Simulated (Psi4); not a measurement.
**doublet GeSe+ at 3 levels**

We compute a comparison of 3 runs (U-revPBE/aug-cc-pVTZ, UBHLYP/aug-cc-pVTZ, UM06-2X/aug-cc-pVTZ) of doublet GeSe+. 

The calculation is run with Psi4 1.11.

3 further runs of the same task are left out: 3 that didn't finish.

## Step 1: The system as given

GeSe+ has 2 atoms, charge +1, and is taken as a doublet. SMILES of the parent species: `[Ge-]#[Se+]`. The bond length is the one measured for the parent species. That shape belongs to the parent species and isn't relaxed for this state.

Bond lengths: Ge1–Se2 2.135 Å.

## Step 2: The energy at U-revPBE/aug-cc-pVTZ (run 1)

Input file gese.json:

```json
{
  "schema_name": "qcschema_input",
  "schema_version": 1,
  "molecule": {
    "schema_name": "qcschema_molecule",
    "schema_version": 2,
    "symbols": ["Ge", "Se"],
    "geometry": [0.0, 0.0, 0.0, 0.0, 0.0, 4.03386419],
    "molecular_charge": 1,
    "molecular_multiplicity": 2,
    "fix_symmetry": "c1"
  },
  "driver": "energy",
  "model": {
    "method": "revpbe",
    "basis": "aug-cc-pVTZ"
  },
  "keywords": {
    "reference": "uks",
    "puream": true,
    "e_convergence": 1e-09,
    "d_convergence": 1e-08,
    "scf_type": "pk",
    "dft_radial_points": 99,
    "dft_spherical_points": 590,
    "maxiter": 100,
    "scf_properties": ["WIBERG_LOWDIN_INDICES", "DIPOLE", "QUADRUPOLE"]
  }
}
```

The run is started by

```console
$ psi4 --qcschema gese.json -n 1 --memory 1600MB
```

stdout:

```text
[...]
  Running in c1 symmetry.
[...]
  Nuclear repulsion =  269.716566734488879
[...]
  Multiplicity = 2
[...]
  Nalpha       = 33
  Nbeta        = 32
[...]
    Number of basis functions: 118
[...]
   @UKS iter   1: -4476.53708941373043   -3.75337e+00   2.17277e-02 DIIS/ADIIS
[...]
   @UKS iter  15: -4477.96574814919404   -6.36646e-12   6.84142e-09 DIIS
[...]
   @S^2 Observed:                7.540399470E-01
[...]
  @UKS Final Energy: -4477.96574814919404
   => Energetics <=
    Nuclear Repulsion Energy =            269.7165667344888789
    One-Electron Energy =               -6757.9838948453189005
    Two-Electron Energy =                2175.8387582578766342
    DFT Exchange-Correlation Energy =    -165.5371782962415637
    Empirical Dispersion Energy =           0.0000000000000000
    VV10 Nonlocal Energy =                  0.0000000000000000
    Total Energy =                      -4477.9657481491940416
[...]
 Multipole Moments:
 ------------------------------------------------------------------------------------
     Multipole            Electronic (a.u.)      Nuclear  (a.u.)        Total (a.u.)
 ------------------------------------------------------------------------------------
 L = 1.  Multiply by 2.5417464519 to convert [e a0] to [Debye]
 Dipole X            :          0.0000032            0.0000000            0.0000032
 Dipole Y            :          0.0000001            0.0000000            0.0000001
 Dipole Z            :          0.5926311           -1.1539755           -0.5613443
 Magnitude           :                                                    0.5613443
 L = 2.  Multiply by 1.3450342976 to convert [e a0^2] to [Debye ang]
 Quadrupole XX       :        -20.6021448            0.0000000          -20.6021448
 Quadrupole XY       :          0.0820117            0.0000000            0.0820117
[...]
```

The result, in JSON:

```text
{
 "driver": "energy",
 "model": {
  "method": "revpbe",
  "basis": "aug-cc-pVTZ"
 },
 "success": true,
 "return_result": -4477.965748149194,
 "properties": {
  "calcinfo_nbasis": 118,
  "calcinfo_nmo": 118,
  "calcinfo_nalpha": 33,
  "calcinfo_nbeta": 32,
  "calcinfo_natom": 2,
  "nuclear_repulsion_energy": 269.7165667344889,
  "return_energy": -4477.965748149194,
  "scf_one_electron_energy": -6757.983894845319,
  "scf_two_electron_energy": 2175.8387582578766,
  "scf_xc_energy": -165.53717829624156,
  "scf_dipole_moment": [3.170153582506629e-06, 1.1751865847173651e-07, -0.561344342514861],
  "scf_total_energy": -4477.965748149194,
  "scf_iterations": 15
 }
}
```

Wall time 95 s (1 thread of AMD EPYC 7R43 (Zen 3), shared host); peak memory 1.5 GiB.

## Step 3: A single-point energy at UBHLYP/aug-cc-pVTZ (run 2)

Input file job.json:

```json
{
  "schema_name": "qcschema_input",
  "schema_version": 1,
  "molecule": {
    "schema_name": "qcschema_molecule",
    "schema_version": 2,
    "symbols": ["Ge", "Se"],
    "geometry": [0.0, 0.0, 0.0, 0.0, 0.0, 4.03386419],
    "molecular_charge": 1,
    "molecular_multiplicity": 2,
    "fix_symmetry": "c1",
    "fix_com": true,
    "fix_orientation": true
  },
  "driver": "energy",
  "model": {
    "method": "bhhlyp",
    "basis": "aug-cc-pVTZ"
  },
  "keywords": {
    "reference": "uks",
    "puream": true,
    "e_convergence": 1e-09,
    "d_convergence": 1e-08,
    "scf_type": "pk",
    "dft_radial_points": 99,
    "dft_spherical_points": 590,
    "maxiter": 100
  }
}
```

The run is started by

```console
$ psi4 --qcschema job.json -n 1 --memory 1600MB
```

stdout:

```text
[...]
  Running in c1 symmetry.
[...]
  Nuclear repulsion =  269.716566734488879
[...]
  Multiplicity = 2
[...]
  Nalpha       = 33
  Nbeta        = 32
[...]
    Number of basis functions: 118
[...]
   @UKS iter   1: -4477.15344760724565   -4.95854e+00   1.98805e-02 ADIIS/DIIS
[...]
   @UKS iter  13: -4478.29546010201375   -9.09495e-12   3.62795e-09 DIIS
[...]
   @S^2 Observed:                7.548032254E-01
[...]
  @UKS Final Energy: -4478.29546010201375
   => Energetics <=
    Nuclear Repulsion Energy =            269.7165667344888789
    One-Electron Energy =               -6759.7718004097914672
    Two-Electron Energy =                2096.4046551615397220
    DFT Exchange-Correlation Energy =     -84.6448815882508256
    Empirical Dispersion Energy =           0.0000000000000000
    VV10 Nonlocal Energy =                  0.0000000000000000
    Total Energy =                      -4478.2954601020137488
[...]
 Multipole Moments:
 ------------------------------------------------------------------------------------
     Multipole            Electronic (a.u.)      Nuclear  (a.u.)        Total (a.u.)
 ------------------------------------------------------------------------------------
 L = 1.  Multiply by 2.5417464519 to convert [e a0] to [Debye]
 Dipole X            :         -0.0000000            0.0000000           -0.0000000
 Dipole Y            :         -0.0000000            0.0000000           -0.0000000
 Dipole Z            :       -135.7564804          137.1513825            1.3949020
 Magnitude           :                                                    1.3949020
[...]
```

The result, in JSON:

```text
{
 "driver": "energy",
 "model": {
  "method": "bhhlyp",
  "basis": "aug-cc-pVTZ"
 },
 "success": true,
 "return_result": -4478.295460102014,
 "properties": {
  "calcinfo_nbasis": 118,
  "calcinfo_nmo": 118,
  "calcinfo_nalpha": 33,
  "calcinfo_nbeta": 32,
  "calcinfo_natom": 2,
  "nuclear_repulsion_energy": 269.7165667344889,
  "return_energy": -4478.295460102014,
  "scf_one_electron_energy": -6759.7718004097915,
  "scf_two_electron_energy": 2096.4046551615397,
  "scf_xc_energy": -84.64488158825083,
  "scf_dipole_moment": [-5.096006344099047e-09, -8.969405896388157e-09, 1.3949020293351282],
  "scf_total_energy": -4478.295460102014,
  "scf_iterations": 13
 }
}
```

Run time: 92 s. Hardware: 1 thread of AMD EPYC 7R43 (Zen 3), shared host; peak memory 1.5 GiB.

## Step 4: A single-point energy at UM06-2X/aug-cc-pVTZ (run 3)

Input file gese.py:

```python
import psi4

psi4.set_memory('1600 MB')
psi4.set_num_threads(1)
psi4.set_output_file('run.log', False)

molecule = psi4.geometry("""
1 2
Ge     0.00000000     0.00000000     0.00000000
Se     0.00000000     0.00000000     4.03386419
units bohr
symmetry c1
""")

psi4.set_options({
    'basis': 'aug-cc-pVTZ',
    'reference': 'uks',
    'puream': True,
    'e_convergence': 1e-09,
    'd_convergence': 1e-08,
    'scf_type': 'pk',
    'dft_radial_points': 99,
    'dft_spherical_points': 590,
    'maxiter': 100,
})

E, wfn = psi4.energy("m06-2x", return_wfn=True)
psi4.oeprop(wfn, "QUADRUPOLE", "WIBERG_LOWDIN_INDICES", "DIPOLE", title="M06-2X")
print('E =', round(E, 9))
```

The run is started by

```console
$ python gese.py
```

run.log:

```text
[...]
  Running in c1 symmetry.
[...]
  Nuclear repulsion =  269.716566734488879
[...]
  Multiplicity = 2
[...]
  Nalpha       = 33
  Nbeta        = 32
[...]
    Number of basis functions: 118
[...]
   @UKS iter   1: -4477.20368812011020   -5.01316e+00   1.98638e-02 DIIS/ADIIS
[...]
   @UKS iter  13: -4478.35055574102989   -1.81899e-11   5.56422e-09 DIIS
[...]
   @S^2 Observed:                7.553390783E-01
[...]
  @UKS Final Energy: -4478.35055574102989
   => Energetics <=
    Nuclear Repulsion Energy =            269.7165667344888789
    One-Electron Energy =               -6759.7500844150063131
    Two-Electron Energy =                2089.8873493106571004
    DFT Exchange-Correlation Energy =     -78.2043873711694744
    Empirical Dispersion Energy =           0.0000000000000000
    VV10 Nonlocal Energy =                  0.0000000000000000
    Total Energy =                      -4478.3505557410289839
[...]
 Multipole Moments:
 ------------------------------------------------------------------------------------
     Multipole            Electronic (a.u.)      Nuclear  (a.u.)        Total (a.u.)
 ------------------------------------------------------------------------------------
 L = 1.  Multiply by 2.5417464519 to convert [e a0] to [Debye]
 Dipole X            :         -0.0000000            0.0000000           -0.0000000
 Dipole Y            :          0.0000000            0.0000000            0.0000000
 Dipole Z            :          0.4800580           -1.1539755           -0.6739175
 Magnitude           :                                                    0.6739175
 L = 2.  Multiply by 1.3450342976 to convert [e a0^2] to [Debye ang]
 Quadrupole XX       :        -20.7927528            0.0000000          -20.7927528
 Quadrupole XY       :         -0.1593205            0.0000000           -0.1593205
[...]
```

The script printed:

```text
E = -4478.350555741
```

Run time: 1.8 min. Hardware: 1 thread of AMD EPYC 7R43 (Zen 3), shared host; peak memory 1.5 GiB.

## Step 5: Overview of the runs

```
run                 level   energy (Eh)  HOMO energy (eV)  LUMO energy (eV)   ⟨S²⟩  wall time
  1  U-revPBE/aug-cc-pVTZ  -4477.965748            -13.08            -12.93  0.754       95 s
  2    UBHLYP/aug-cc-pVTZ  -4478.295460            -15.12            -10.86  0.755       92 s
  3   UM06-2X/aug-cc-pVTZ  -4478.350556            -15.16            -10.85  0.755    1.8 min
```

## Step 6: Summary of results

| quantity | value |
| --- | --- |
| run 3: total energy | -4478.35056 Eh |
| run 3: HOMO energy (highest over α and β) | -15.16 eV |
| run 3: LUMO energy (lowest over α and β) | -10.85 eV |
| run 3: ⟨S²⟩ | 0.755 |

**Reading.** Totals of different functionals can't be ranked against each other. All runs together took 4.9 min, the longest 1.8 min.
